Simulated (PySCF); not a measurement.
# FeH4Se4−: ligand-field states, spin distribution, part 4 of 4

PySCF 2.14.0. Atoms count from 0.

## 9. Ligand-field states: state-averaged CASSCF (avg hs) in dichloromethane

Job settings and geometry (Å):

```
{"job": {"kind": "lf", "basis": {"metal": "x2c-TZVPall", "ligand": "x2c-SVPall"}, "nevpt": true, "solvent": "dichloromethane", "avg": "hs"}, "charge": -1, "metal": "Fe", "open_shell": "d5"}
Fe     0.000000     0.000000     0.000000
Se     1.398518     1.398518     1.390858
H      0.224148     1.859901     2.152009
Se    -1.398518    -1.398518     1.390858
H     -0.224148    -1.859901     2.152009
Se    -1.398518     1.398518    -1.390858
H     -1.859901     0.224148    -2.152009
Se     1.398518    -1.398518    -1.390858
H      1.859901    -0.224148    -2.152009
```

With the program's defaults for keys left out, this is: state-averaged CASSCF of the metal d shell, SC-NEVPT2 on the averaged canonical orbitals, state-interaction spin-orbit coupling.

The log of the run:

```text
basis functions 196, electrons 167, active (5e, 5o)
stage 1: DIIS on the effective Fock matrix, level shift 0.30
cycle   1  E = -10975.1359834205  dE = -1.098e+04  max|g| = 3.324e+00
cycle   2  E = -10977.7913774993  dE = -2.655e+00  max|g| = 3.079e+00
cycle   3  E = -10975.6663946757  dE =  2.125e+00  max|g| = 3.483e+00
cycle   4  E = -10983.0610558059  dE = -7.395e+00  max|g| = 1.048e+00
cycle   5  E = -10980.0188080404  dE =  3.042e+00  max|g| = 1.827e+00
cycle   6  E = -10980.2357227231  dE = -2.169e-01  max|g| = 1.846e+00
cycle   7  E = -10981.0944149766  dE = -8.587e-01  max|g| = 1.586e+00
cycle   8  E = -10981.5238852279  dE = -4.295e-01  max|g| = 1.416e+00
cycle   9  E = -10982.1019708314  dE = -5.781e-01  max|g| = 1.235e+00
cycle  10  E = -10983.4720142897  dE = -1.370e+00  max|g| = 9.396e-01
cycle  11  E = -10984.4107482686  dE = -9.387e-01  max|g| = 1.859e-01
...
cycle  50  E = -10984.6140150222  dE = -2.298e-02  max|g| = 4.524e-02
cycle  52  E = -10984.6219221079  dE = -7.907e-03  max|g| = 2.906e-02
cycle  53  E = -10984.6235393560  dE = -1.617e-03  max|g| = 1.363e-02
cycle  54  E = -10984.6238955205  dE = -3.562e-04  max|g| = 2.856e-03
cycle  55  E = -10984.6239480417  dE = -5.252e-05  max|g| = 1.924e-03
cycle  56  E = -10984.6239579195  dE = -9.878e-06  max|g| = 5.680e-04
cycle  57  E = -10984.6239598802  dE = -1.961e-06  max|g| = 1.390e-04
cycle  58  E = -10984.6239600426  dE = -1.624e-07  max|g| = 7.303e-05
cycle  59  E = -10984.6239600785  dE = -3.586e-08  max|g| = 3.336e-05
cycle  60  E = -10984.6239600831  dE = -4.642e-09  max|g| = 1.444e-05
cycle  61  E = -10984.6239600840  dE = -8.404e-10  max|g| = 4.429e-06
converged average energy = -10984.6239600840

 mult deg   label        CASSCF/cm-1   NEVPT2/cm-1
   6   1   6A                  0.0           0.0
   4   1   4A              29754.0       22039.5
   4   2   4E              30833.1       23938.4
   4   1   4B              32287.8       27188.3
   4   2   4E              32337.2       27276.5
   4   1   4A              33363.7       29076.8
   4   1   4B              33399.9       29102.6
   4   1   4A              33439.7       29374.7
   4   2   4E              39929.0       31649.0
   4   1   4B              39873.8       31679.5
   2   2   2E              43068.3       32342.1
   2   1   2B              43624.9       33400.0
   4   1   4B              41915.4       35115.9
   4   1   4A              41919.9       35293.3
   2   1   2B              44510.5       36420.7
   4   2   4E              41057.1       36660.7
   2   1   2A              44950.2       37088.8
   2   1   2B              45514.1       38060.8
   4   1   4A              42107.8       38166.4
   2   2   2E              45841.0       38821.0
   2   2   2E              46140.5       39613.5
   2   1   2A              46396.5       40000.4
   2   1   2B              46675.6       40803.8
   2   1   2A              51709.0       41822.1
   2   2   2E              50637.7       41971.9
   2   1   2B              50663.9       42204.5
   2   1   2B              52393.6       42702.5
   2   1   2A              47645.6       42797.8
   2   1   2A              53995.6       44310.6
   2   2   2E              54171.3       44544.0
   4   2   4E              55018.5       44633.1
   4   1   4A              55311.0       45292.8
   2   2   2E              55970.9       47047.4
   2   1   2B              56425.0       48276.0
   4   1   4B              57908.5       48693.4
   2   1   2B              56339.0       48793.5
   4   1   4B              57604.2       49039.3
   2   1   2A              57843.8       49200.4
   2   1   2A              59523.0       49538.1
   4   2   4E              57857.5       49741.6
   2   2   2E              58020.2       49892.9
   2   1   2B              58572.0       49941.2
   2   1   2A              59145.3       50413.2
   2   2   2E              59505.5       51667.7
   2   1   2A              59998.4       52420.5
   2   2   2E              63412.0       52464.3
   2   1   2B              63501.9       53250.0
   2   2   2E              61079.4       53318.5
   2   1   2B              61457.7       53593.4
   2   1   2B              61610.6       53657.6
   2   2   2E              61850.2       54262.5
   2   1   2A              61888.3       54296.3
   2   1   2A              65217.6       54795.6
   2   2   2E              65292.1       55061.3
   2   1   2A              62473.2       55817.8
   2   1   2B              65623.4       55836.4
   2   1   2A              70967.7       57316.1
   2   1   2B              65288.0       59876.2
   2   2   2E              65814.3       60726.5
   2   1   2B              79334.6       64687.9

spin-orbit levels / cm-1
      0.00  x2  6A 1.00
      0.35  x2  6A 1.00
      1.06  x2  6A 1.00
  22025.80  x2  4A 1.00
  22041.57  x2  4A 1.00
  23916.59  x2  4E 1.00
  23922.97  x2  4E 1.00
  23937.27  x2  4E 1.00
  23938.11  x2  4E 1.00
  27150.74  x2  4B 0.82 4E 0.18
  27161.53  x2  4B 0.79 4E 0.21
  27216.50  x2  4E 1.00
  27274.33  x2  4E 0.79 4B 0.21
  27306.12  x2  4E 0.92 4B 0.07
  27344.67  x2  4E 0.90 4B 0.10
  29070.44  x2  4A 0.97
  29074.03  x2  4A 0.98
  29095.46  x2  4B 0.97
  29102.97  x2  4B 0.98
  29370.51  x2  4A 1.00
  29370.99  x2  4A 1.00
  31394.58  x2  4E 0.58 4B 0.40
  31486.82  x2  4E 0.48 4B 0.47 2E 0.04
  31560.25  x2  4E 0.96
  31701.09  x2  4E 0.98
  31824.11  x2  4E 0.50 4B 0.49
  31827.89  x2  4B 0.56 4E 0.42
  32245.15  x2  2E 0.95
  32474.42  x2  2E 0.93 2B 0.04
  33459.51  x2  2B 0.95 2E 0.04
```

It took 68 s on 1 thread of Arm Neoverse V2, shared host; peak memory 0.8 GiB.

In short:

```csv
quantity,value
spin-orbit constant ζ,407 cm⁻¹
```

Powder susceptibility:

```csv
T (K),χT (cm³ K/mol),μ(eff)
2,4.362,5.91
20,4.385,5.92
100,4.385,5.92
300,4.385,5.92
```

## 10. The runs side by side

From the NEVPT2 states (cm⁻¹; the spread is that of the fitted one-electron ligand-field levels):

```csv
step,setting,ground state,next state,orbital spread,Racah B,ζ,"μ(eff), 300 K"
3,as given,6A,4A at 16201,8011,806,347,5.92
9,avg hs,6A,4A at 22040,6272,858,407,5.92
```

## 11. Summary of results

This closing draws on all 4 parts.

| quantity | value |
| --- | --- |
| point group | S4 |
| rotational constants (main isotopes) | 0.40, 0.40, 0.40 GHz |
| spin-orbit constant ζ (step 3, state-averaged CASSCF in dichloromethane) | 347 cm⁻¹ |
| ground multiplicity, μ(eff) at 300 K (step 3, 4 donors at 2.42 Å) | 6, 5.92 μB |
| ground multiplicity, μ(eff) at 300 K (step 9, 4 donors at 2.42 Å) | 6, 5.92 μB |

**Reading.** Relaxing lowered the energy by 0.233 eV in 17 steps; the close pair that moved most is Fe0–Se1, from 2.375 to 2.419 Å. In step 3, χT goes from 4.30 at 2 K to 4.38 cm³ K/mol at 300 K: nearly flat, so one level governs the whole range. Step 8 is set aside: its active space failed the test for the metal's shell. The spread of the ligand-field levels runs from 6272 cm⁻¹ (avg hs) to 8011 cm⁻¹ (as given); μ(eff) at 300 K: 5.92 μB.
